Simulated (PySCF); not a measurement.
# C3H4Cl2OSi: core binding energies at several levels of theory, part 2 of 4

PySCF 2.14.0. Atoms count from 0. The steps go on from the part before.

### Step 5. Core holes by ΔSCF: PBE0, X2C

What the job is given:

```
{"job": {"kind": "xps", "xc": "PBE0"}, "charge": 0, "multiplicity": 1}
C      0.075297    -1.382877     0.610072
C      0.416044    -0.149025    -0.198852
C      1.505458    -0.016853    -0.929298
O      2.450130     0.142509    -1.583218
Si    -0.696076     1.314165    -0.202069
Cl    -0.871474     2.043634     1.719215
Cl    -2.577937     0.725545    -0.800669
H     -0.017257    -1.127385     1.676788
H      0.843654    -2.161061     0.509452
H     -0.885979    -1.803506     0.277465
H     -0.204051     2.388808    -1.094522
```

With the program's defaults for keys left out, this is: delta-SCF UKS PBE0, pcX-2 on the ionised atom, pcseg-1 elsewhere, spin-free X2C.

The program printed:

```text
ground state, core basis on atom 0 (C), 161 functions
  cycle   1  E = -1404.27238977  |g| = 6.83e-01
  cycle   2  E = -1404.02425985  |g| = 1.34e+00
  cycle   3  E = -1404.36513936  |g| = 2.33e-01
  cycle   4  E = -1404.37776231  |g| = 5.78e-02
  cycle   5  E = -1404.37848880  |g| = 1.97e-02
  cycle   6  E = -1404.37858945  |g| = 4.20e-03
  cycle   7  E = -1404.37859453  |g| = 8.90e-04
  cycle   8  E = -1404.37859362  |g| = 2.10e-04
  E(ground) = -1404.37860053 Eh
hole in C 1s of atom 0
  cycle   1  E = -1393.12313583  |g| = 1.51e+00
  cycle   2  E = -1392.71913923  |g| = 1.62e+00
  cycle   3  E = -1393.61016170  |g| = 3.93e-01
  cycle   4  E = -1393.60923933  |g| = 4.07e-01
  cycle   5  E = -1393.67568299  |g| = 5.23e-02
  cycle   6  E = -1393.67667403  |g| = 2.18e-02
  cycle   7  E = -1393.67691207  |g| = 4.48e-03
  cycle   8  E = -1393.67692382  |g| = 1.68e-03
  cycle   9  E = -1393.67692851  |g| = 7.45e-04
  cycle  10  E = -1393.67692745  |g| = 3.03e-04
  E(ion) = -1393.67690136 Eh   <S^2> = 0.7631   hole on atom = 1.000   binding energy = 291.208 eV
ground state, core basis on atom 1 (C), 161 functions
  cycle   1  E = -1404.38361071  |g| = 5.93e-02
  cycle   2  E = -1404.38355866  |g| = 2.30e-02
  cycle   3  E = -1404.38345532  |g| = 3.20e-02
  cycle   4  E = -1404.38367383  |g| = 7.08e-03
  cycle   5  E = -1404.38368444  |g| = 4.28e-04
  E(ground) = -1404.38371351 Eh
hole in C 1s of atom 1
  cycle   1  E = -1393.12654842  |g| = 1.53e+00
  cycle   2  E = -1392.25165600  |g| = 1.98e+00
  cycle   3  E = -1393.52420333  |g| = 6.68e-01
  cycle   4  E = -1393.64144554  |g| = 4.12e-01
  cycle   5  E = -1393.70198616  |g| = 8.38e-02
  cycle   6  E = -1393.70486730  |g| = 1.97e-02
  cycle   7  E = -1393.70507455  |g| = 4.17e-03
  cycle   8  E = -1393.70508658  |g| = 1.62e-03
  cycle   9  E = -1393.70509171  |g| = 6.40e-04
  cycle  10  E = -1393.70509066  |g| = 3.05e-04
  E(ion) = -1393.70498174 Eh   <S^2> = 0.7659   hole on atom = 1.000   binding energy = 290.583 eV
ground state, core basis on atom 2 (C), 161 functions
  cycle   1  E = -1404.38678640  |g| = 6.62e-02
  cycle   2  E = -1404.38648977  |g| = 4.80e-02
  cycle   3  E = -1404.38684914  |g| = 2.73e-02
  cycle   4  E = -1404.38702807  |g| = 6.03e-03
  cycle   5  E = -1404.38703409  |g| = 1.15e-03
  cycle   6  E = -1404.38703390  |g| = 1.78e-04
  E(ground) = -1404.38712093 Eh
hole in C 1s of atom 2
  cycle   1  E = -1393.02123704  |g| = 1.51e+00
  cycle   2  E = -1389.97571451  |g| = 2.52e+00
  cycle   3  E = -1393.06026148  |g| = 9.20e-01
  cycle   4  E = -1393.32456513  |g| = 7.79e-01
  cycle   5  E = -1393.55622275  |g| = 2.28e-01
  cycle   6  E = -1393.57877648  |g| = 9.32e-02
  cycle   7  E = -1393.58312944  |g| = 1.74e-02
  cycle   8  E = -1393.58337898  |g| = 5.51e-03
  cycle   9  E = -1393.58347085  |g| = 3.61e-03
  cycle  10  E = -1393.58353949  |g| = 1.60e-03
  cycle  11  E = -1393.58354831  |g| = 7.49e-04
  cycle  12  E = -1393.58355053  |g| = 3.08e-04
  E(ion) = -1393.58356723 Eh   <S^2> = 0.8025   hole on atom = 1.000   binding energy = 293.980 eV
ground state, core basis on atom 3 (O), 161 functions
  cycle   1  E = -1404.40781363  |g| = 9.53e-02
  cycle   2  E = -1404.40675315  |g| = 8.56e-02
  cycle   3  E = -1404.40728884  |g| = 6.56e-02
  cycle   4  E = -1404.40807872  |g| = 5.85e-03
  cycle   5  E = -1404.40808696  |g| = 5.75e-04
  cycle   6  E = -1404.40808977  |g| = 1.55e-04
  E(ground) = -1404.40826345 Eh
hole in O 1s of atom 3
  cycle   1  E = -1383.74800556  |g| = 2.23e+00
  cycle   2  E = -1381.85408685  |g| = 2.46e+00
  cycle   3  E = -1384.00710371  |g| = 9.04e-01
  cycle   4  E = -1384.51439676  |g| = 4.11e-01
  cycle   5  E = -1384.57369293  |g| = 1.86e-01
  cycle   6  E = -1384.59040923  |g| = 6.05e-02
  cycle   7  E = -1384.59208520  |g| = 9.83e-03
  cycle   8  E = -1384.59213855  |g| = 3.29e-03
  cycle   9  E = -1384.59214490  |g| = 1.14e-03
  cycle  10  E = -1384.59214606  |g| = 4.95e-04
  E(ion) = -1384.59228414 Eh   <S^2> = 0.7605   hole on atom = 1.000   binding energy = 539.220 eV
ground state, core basis on atom 4 (Si), 172 functions
  cycle   1  E = -1404.45097994  |g| = 2.20e-01
  cycle   2  E = -1404.44785103  |g| = 1.44e-01
  cycle   3  E = -1404.44661619  |g| = 1.63e-01
  cycle   4  E = -1404.45198682  |g| = 1.56e-02
  cycle   5  E = -1404.45203982  |g| = 2.16e-03
  cycle   6  E = -1404.45204434  |g| = 4.39e-04
  E(ground) = -1404.45270462 Eh
hole in Si 1s of atom 4
  cycle   1  E = -1335.50669980  |g| = 4.39e+00
  cycle   2  E = -1335.35464388  |g| = 2.22e+00
  cycle   3  E = -1335.81417549  |g| = 1.15e+00
  cycle   4  E = -1336.47940037  |g| = 5.01e-01
  cycle   5  E = -1336.54934906  |g| = 3.16e-01
  cycle   6  E = -1336.59225493  |g| = 4.46e-02
  cycle   7  E = -1336.59280435  |g| = 2.48e-02
  cycle   8  E = -1336.59308997  |g| = 2.35e-03
  cycle   9  E = -1336.59309410  |g| = 5.99e-04
  cycle  10  E = -1336.59309571  |g| = 2.52e-04
  E(ion) = -1336.59370663 Eh   <S^2> = 0.7519   hole on atom = 1.000   binding energy = 1846.537 eV
hole in Si 2p of atom 4
  cycle   1  E = -1400.12552362  |g| = 1.24e+00
  cycle   2  E = -1399.78344279  |g| = 1.30e+00
  cycle   3  E = -1400.36165226  |g| = 4.38e-01
  cycle   4  E = -1400.45045159  |g| = 1.87e-01
  cycle   5  E = -1400.46044732  |g| = 9.61e-02
  cycle   6  E = -1400.46452640  |g| = 9.72e-03
  cycle   7  E = -1400.46456617  |g| = 4.14e-03
  cycle   8  E = -1400.46457510  |g| = 6.28e-04
  cycle   9  E = -1400.46457454  |g| = 2.78e-04
  E(ion) = -1400.46516283 Eh   <S^2> = 0.7527   hole on atom = 1.003   binding energy = 108.507 eV
  2p3/2 = 108.348 eV   2p1/2 = 108.968 eV
ground state, core basis on atom 5 (Cl), 172 functions
  cycle   1  E = -1404.56491958  |g| = 3.24e-01
  cycle   2  E = -1404.56502850  |g| = 3.34e-02
  cycle   3  E = -1404.56498134  |g| = 2.86e-02
  cycle   4  E = -1404.56513224  |g| = 1.32e-02
  cycle   5  E = -1404.56516544  |g| = 3.49e-03
  cycle   6  E = -1404.56516916  |g| = 4.69e-04
  E(ground) = -1404.56526105 Eh
hole in Cl 1s of atom 5
  cycle   1  E = -1299.46733298  |g| = 5.51e+00
  cycle   2  E = -1300.02897860  |g| = 2.03e+00
  cycle   3  E = -1300.51645959  |g| = 6.65e-01
  cycle   4  E = -1300.67093964  |g| = 3.24e-01
  cycle   5  E = -1300.70737564  |g| = 1.89e-01
  cycle   6  E = -1300.72121389  |g| = 3.87e-02
  cycle   7  E = -1300.72193887  |g| = 7.87e-03
  cycle   8  E = -1300.72197092  |g| = 3.24e-03
  cycle   9  E = -1300.72197492  |g| = 7.57e-04
  cycle  10  E = -1300.72197525  |g| = 2.42e-04
  E(ion) = -1300.72209081 Eh   <S^2> = 0.7512   hole on atom = 1.000   binding energy = 2825.717 eV
hole in Cl 2p of atom 5
  cycle   1  E = -1396.51821424  |g| = 1.66e+00
  cycle   2  E = -1396.60381872  |g| = 1.15e+00
  cycle   3  E = -1396.94906162  |g| = 2.55e-01
  cycle   4  E = -1396.97348349  |g| = 1.68e-01
  cycle   5  E = -1396.98322741  |g| = 8.31e-02
  cycle   6  E = -1396.98617999  |g| = 1.39e-02
  cycle   7  E = -1396.98626556  |g| = 3.01e-03
  cycle   8  E = -1396.98626736  |g| = 1.20e-03
  cycle   9  E = -1396.98626909  |g| = 4.39e-04
  E(ion) = -1396.98641096 Eh   <S^2> = 0.7525   hole on atom = 1.001   binding energy = 206.231 eV
  2p3/2 = 205.587 eV   2p1/2 = 207.233 eV
```

Run time: 98 s. Hardware: 1 thread of Arm Neoverse V1, shared host; peak memory 0.78 GiB.

The holes in one table. −ε is the ground-state orbital energy:

```tsv
hole	stands for	environment	ΔSCF (eV; 2p as the shell's mean)	−ε (eV)	⟨S²⟩
C1s on C0	C0	allylic methyl carbon	291.21	279.3	0.763
C1s on C1	C1	terminal carbon of a ketene	290.58	279.3	0.766
C1s on C2	C2	central carbon of a ketene	293.98	282.3	0.803
O1s on O3	O3	carbonyl oxygen	539.22	525.4	0.761
Si1s on Si4	Si4	silicon bonded to C, 2 Cl, H	1846.54	1809.1	0.752
Si2p on Si4	Si4	silicon bonded to C, 2 Cl, H	108.55	101.8	0.753
Cl1s on Cl5	Cl5, Cl6	chlorine bonded to Si	2825.72	2777.4	0.751
Cl2p on Cl5	Cl5, Cl6	chlorine bonded to Si	206.14	197.8	0.752
```

Each hole run stands for the others of its class of like atoms.

With the spin-orbit splitting: Si4 2p3/2 108.35, 2p1/2 108.97 eV; Cl5 2p3/2 205.59, 2p1/2 207.23 eV. The table gives each 2p level as the mean over the whole 2p shell (two parts 2p3/2, one part 2p1/2), which differs a little from the single hole in the log.

### Step 6. Core holes by ΔSCF: PBE, X2C

The job, as its differences from that of step 5:

```diff
@@ -1,2 +1,2 @@
-{"job": {"kind": "xps", "xc": "PBE0"}, "charge": 0, "multiplicity": 1}
+{"job": {"kind": "xps", "xc": "PBE"}, "charge": 0, "multiplicity": 1}
 C      0.075297    -1.382877     0.610072
```

Level: delta-SCF UKS PBE, pcX-2 on the ionised atom, pcseg-1 elsewhere, spin-free X2C.

The program printed:

```text
ground state, core basis on atom 0 (C), 161 functions
  cycle   1  E = -1404.15333654  |g| = 7.60e-01
  cycle   2  E = -1403.58605687  |g| = 1.83e+00
  cycle   3  E = -1404.23060112  |g| = 4.66e-01
  cycle   4  E = -1404.28081342  |g| = 1.26e-01
  cycle   5  E = -1404.28432133  |g| = 4.71e-02
  cycle   6  E = -1404.28489332  |g| = 1.42e-02
  cycle   7  E = -1404.28495048  |g| = 3.14e-03
  cycle   8  E = -1404.28495651  |g| = 7.52e-04
  cycle   9  E = -1404.28495581  |g| = 2.29e-04
  E(ground) = -1404.28489627 Eh
hole in C 1s of atom 0
  cycle   1  E = -1393.04383578  |g| = 1.52e+00
  cycle   2  E = -1391.72550408  |g| = 2.19e+00
  cycle   3  E = -1393.38022480  |g| = 6.85e-01
  cycle   4  E = -1393.25392498  |g| = 9.04e-01
  cycle   5  E = -1393.58680754  |g| = 1.66e-01
  cycle   6  E = -1393.59498427  |g| = 9.96e-02
  cycle   7  E = -1393.59965864  |g| = 1.53e-02
  cycle   8  E = -1393.59978292  |g| = 3.76e-03
  cycle   9  E = -1393.59978980  |g| = 9.36e-04
  cycle  10  E = -1393.59979081  |g| = 3.41e-04
  E(ion) = -1393.59969665 Eh   <S^2> = 0.7606   hole on atom = 1.000   binding energy = 290.759 eV
ground state, core basis on atom 1 (C), 161 functions
  cycle   1  E = -1404.28900444  |g| = 7.34e-02
  cycle   2  E = -1404.28873162  |g| = 3.87e-02
  cycle   3  E = -1404.28792673  |g| = 7.14e-02
  cycle   4  E = -1404.28902196  |g| = 1.84e-02
  cycle   5  E = -1404.28909951  |g| = 1.55e-03
  cycle   6  E = -1404.28910044  |g| = 5.46e-04
  cycle   7  E = -1404.28909683  |g| = 9.24e-05
  E(ground) = -1404.28908259 Eh
hole in C 1s of atom 1
  cycle   1  E = -1393.04687733  |g| = 1.54e+00
  cycle   2  E = -1391.09646764  |g| = 2.58e+00
  cycle   3  E = -1393.23847159  |g| = 9.60e-01
  cycle   4  E = -1393.43873042  |g| = 7.02e-01
  cycle   5  E = -1393.61170539  |g| = 1.75e-01
  cycle   6  E = -1393.62453586  |g| = 6.46e-02
  cycle   7  E = -1393.62663988  |g| = 1.71e-02
  cycle   8  E = -1393.62676521  |g| = 5.55e-03
  cycle   9  E = -1393.62677924  |g| = 1.34e-03
  cycle  10  E = -1393.62678086  |g| = 3.63e-04
  E(ion) = -1393.62657753 Eh   <S^2> = 0.7626   hole on atom = 1.000   binding energy = 290.142 eV
ground state, core basis on atom 2 (C), 161 functions
  cycle   1  E = -1404.29223722  |g| = 8.09e-02
  cycle   2  E = -1404.29110171  |g| = 7.80e-02
  cycle   3  E = -1404.29187337  |g| = 5.18e-02
  cycle   4  E = -1404.29250478  |g| = 1.36e-02
  cycle   5  E = -1404.29254883  |g| = 3.40e-03
  cycle   6  E = -1404.29255467  |g| = 6.11e-04
  cycle   7  E = -1404.29255222  |g| = 9.70e-05
  E(ground) = -1404.29259143 Eh
hole in C 1s of atom 2
  cycle   1  E = -1392.95403391  |g| = 1.52e+00
  cycle   2  E = -1386.58442237  |g| = 3.42e+00
  cycle   3  E = -1392.58753317  |g| = 1.28e+00
  cycle   4  E = -1392.71393887  |g| = 1.26e+00
  cycle   5  E = -1393.29608350  |g| = 6.64e-01
  cycle   6  E = -1393.49653857  |g| = 2.14e-01
  cycle   7  E = -1393.51969732  |g| = 4.56e-02
  cycle   8  E = -1393.52084459  |g| = 1.32e-02
  cycle   9  E = -1393.52093979  |g| = 4.77e-03
  cycle  10  E = -1393.52095347  |g| = 2.09e-03
  cycle  11  E = -1393.52095563  |g| = 1.00e-03
  cycle  12  E = -1393.52095705  |g| = 4.58e-04
  E(ion) = -1393.52090944 Eh   <S^2> = 0.7824   hole on atom = 1.000   binding energy = 293.112 eV
ground state, core basis on atom 3 (O), 161 functions
  cycle   1  E = -1404.31324556  |g| = 1.20e-01
  cycle   2  E = -1404.30861089  |g| = 1.63e-01
  cycle   3  E = -1404.31097646  |g| = 1.17e-01
  cycle   4  E = -1404.31361841  |g| = 1.68e-02
  cycle   5  E = -1404.31369364  |g| = 1.56e-03
  cycle   6  E = -1404.31369499  |g| = 8.52e-04
  cycle   7  E = -1404.31369773  |g| = 1.81e-04
  E(ground) = -1404.31385074 Eh
hole in O 1s of atom 3
  cycle   1  E = -1383.66752973  |g| = 2.25e+00
  cycle   2  E = -1378.26394936  |g| = 3.56e+00
  cycle   3  E = -1383.17823684  |g| = 1.34e+00
  cycle   4  E = -1382.93022515  |g| = 1.32e+00
  cycle   5  E = -1384.44469736  |g| = 2.90e-01
  cycle   6  E = -1384.48002065  |g| = 2.37e-01
  cycle   7  E = -1384.50520885  |g| = 1.16e-01
  cycle   8  E = -1384.51109678  |g| = 4.80e-02
  cycle   9  E = -1384.51224808  |g| = 1.06e-02
  cycle  10  E = -1384.51230735  |g| = 2.03e-03
  cycle  11  E = -1384.51230837  |g| = 9.31e-04
  cycle  12  E = -1384.51231006  |g| = 2.01e-04
  E(ion) = -1384.51240503 Eh   <S^2> = 0.7585   hole on atom = 1.000   binding energy = 538.825 eV
ground state, core basis on atom 4 (Si), 172 functions
  cycle   1  E = -1404.35681614  |g| = 2.78e-01
  cycle   2  E = -1404.34752984  |g| = 2.24e-01
  cycle   3  E = -1404.33261291  |g| = 3.46e-01
  cycle   4  E = -1404.35776733  |g| = 3.94e-02
  cycle   5  E = -1404.35810921  |g| = 8.29e-03
  cycle   6  E = -1404.35812860  |g| = 3.01e-03
  cycle   7  E = -1404.35812913  |g| = 1.25e-03
  cycle   8  E = -1404.35812885  |g| = 2.37e-04
  E(ground) = -1404.35892916 Eh
hole in Si 1s of atom 4
  cycle   1  E = -1335.45215426  |g| = 4.42e+00
  cycle   2  E = -1334.02350951  |g| = 2.92e+00
  cycle   3  E = -1334.08950836  |g| = 1.98e+00
  cycle   4  E = -1336.07092547  |g| = 1.02e+00
  cycle   5  E = -1336.24092397  |g| = 8.04e-01
  cycle   6  E = -1336.52151785  |g| = 2.49e-01
  cycle   7  E = -1336.54242086  |g| = 1.17e-01
  cycle   8  E = -1336.54902323  |g| = 1.87e-02
  cycle   9  E = -1336.54916494  |g| = 7.35e-03
  cycle  10  E = -1336.54919510  |g| = 2.50e-03
  cycle  11  E = -1336.54919800  |g| = 7.66e-04
  cycle  12  E = -1336.54919772  |g| = 1.84e-04
  E(ion) = -1336.54993750 Eh   <S^2> = 0.7515   hole on atom = 1.000   binding energy = 1845.177 eV
hole in Si 2p of atom 4
  cycle   1  E = -1400.04680489  |g| = 1.25e+00
  cycle   2  E = -1398.89551367  |g| = 1.87e+00
  cycle   3  E = -1400.13051314  |g| = 6.98e-01
  cycle   4  E = -1400.30608219  |g| = 4.53e-01
  cycle   5  E = -1400.36606583  |g| = 2.24e-01
  cycle   6  E = -1400.38953872  |g| = 3.15e-02
  cycle   7  E = -1400.38987668  |g| = 1.78e-02
  cycle   8  E = -1400.39003911  |g| = 3.46e-03
  cycle   9  E = -1400.39004378  |g| = 9.79e-04
  cycle  10  E = -1400.39004469  |g| = 2.64e-04
  E(ion) = -1400.39075030 Eh   <S^2> = 0.7517   hole on atom = 1.002   binding energy = 107.980 eV
  2p3/2 = 107.828 eV   2p1/2 = 108.457 eV
ground state, core basis on atom 5 (Cl), 172 functions
  cycle   1  E = -1404.47229335  |g| = 4.13e-01
  cycle   2  E = -1404.47214176  |g| = 5.84e-02
  cycle   3  E = -1404.47084198  |g| = 8.56e-02
  cycle   4  E = -1404.47233434  |g| = 4.33e-02
  cycle   5  E = -1404.47271279  |g| = 1.07e-02
  cycle   6  E = -1404.47273673  |g| = 2.37e-03
  cycle   7  E = -1404.47273965  |g| = 5.99e-04
  cycle   8  E = -1404.47274150  |g| = 1.03e-04
  E(ground) = -1404.47282170 Eh
hole in Cl 1s of atom 5
  cycle   1  E = -1299.42097592  |g| = 5.56e+00
  cycle   2  E = -1298.70268175  |g| = 2.65e+00
  cycle   3  E = -1290.33521200  |g| = 2.89e+00
  cycle   4  E = -1300.44906047  |g| = 5.86e-01
  cycle   5  E = -1300.51109136  |g| = 6.01e-01
  cycle   6  E = -1300.65388136  |g| = 2.84e-01
  cycle   7  E = -1300.67113788  |g| = 1.76e-01
  cycle   8  E = -1300.68450720  |g| = 5.12e-02
  cycle   9  E = -1300.68594929  |g| = 9.07e-03
  cycle  10  E = -1300.68598844  |g| = 4.63e-03
  cycle  11  E = -1300.68600125  |g| = 1.14e-03
  cycle  12  E = -1300.68600186  |g| = 3.72e-04
  E(ion) = -1300.68612992 Eh   <S^2> = 0.7510   hole on atom = 1.000   binding energy = 2824.180 eV
hole in Cl 2p of atom 5
  cycle   1  E = -1396.43935021  |g| = 1.67e+00
  cycle   2  E = -1395.33813348  |g| = 1.78e+00
  cycle   3  E = -1396.55800147  |g| = 7.55e-01
  cycle   4  E = -1396.84839330  |g| = 3.81e-01
  cycle   5  E = -1396.85128001  |g| = 3.70e-01
  cycle   6  E = -1396.90986402  |g| = 6.38e-02
  cycle   7  E = -1396.91163363  |g| = 1.92e-02
  cycle   8  E = -1396.91183213  |g| = 8.00e-03
  cycle   9  E = -1396.91185942  |g| = 2.41e-03
  cycle  10  E = -1396.91186386  |g| = 4.17e-04
  E(ion) = -1396.91202914 Eh   <S^2> = 0.7515   hole on atom = 1.001   binding energy = 205.740 eV
  2p3/2 = 205.069 eV   2p1/2 = 206.730 eV
```

It took 41 s on 1 thread of Arm Neoverse V1, shared host; peak memory 0.62 GiB.

Binding energies by hole, beside the orbital energy of the ground state; the difference holds orbital relaxation and, for a density functional, its self-interaction error:

```tsv
hole	stands for	environment	ΔSCF (eV; 2p as the shell's mean)	−ε (eV)	⟨S²⟩
C1s on C0	C0	allylic methyl carbon	290.76	270.0	0.761
C1s on C1	C1	terminal carbon of a ketene	290.14	270.0	0.763
C1s on C2	C2	central carbon of a ketene	293.11	272.6	0.782
O1s on O3	O3	carbonyl oxygen	538.82	512.8	0.759
Si1s on Si4	Si4	silicon bonded to C, 2 Cl, H	1845.18	1785.7	0.751
Si2p on Si4	Si4	silicon bonded to C, 2 Cl, H	108.04	96.1	0.752
Cl1s on Cl5	Cl5, Cl6	chlorine bonded to Si	2824.18	2748.7	0.751
Cl2p on Cl5	Cl5, Cl6	chlorine bonded to Si	205.62	190.4	0.751
```

Each hole run stands for the others of its class of like atoms.

With the spin-orbit splitting: Si4 2p3/2 107.83, 2p1/2 108.46 eV; Cl5 2p3/2 205.07, 2p1/2 206.73 eV. The table gives each 2p level as the mean over the whole 2p shell (two parts 2p3/2, one part 2p1/2), which differs a little from the single hole in the log.

[end of part 2 of 4]
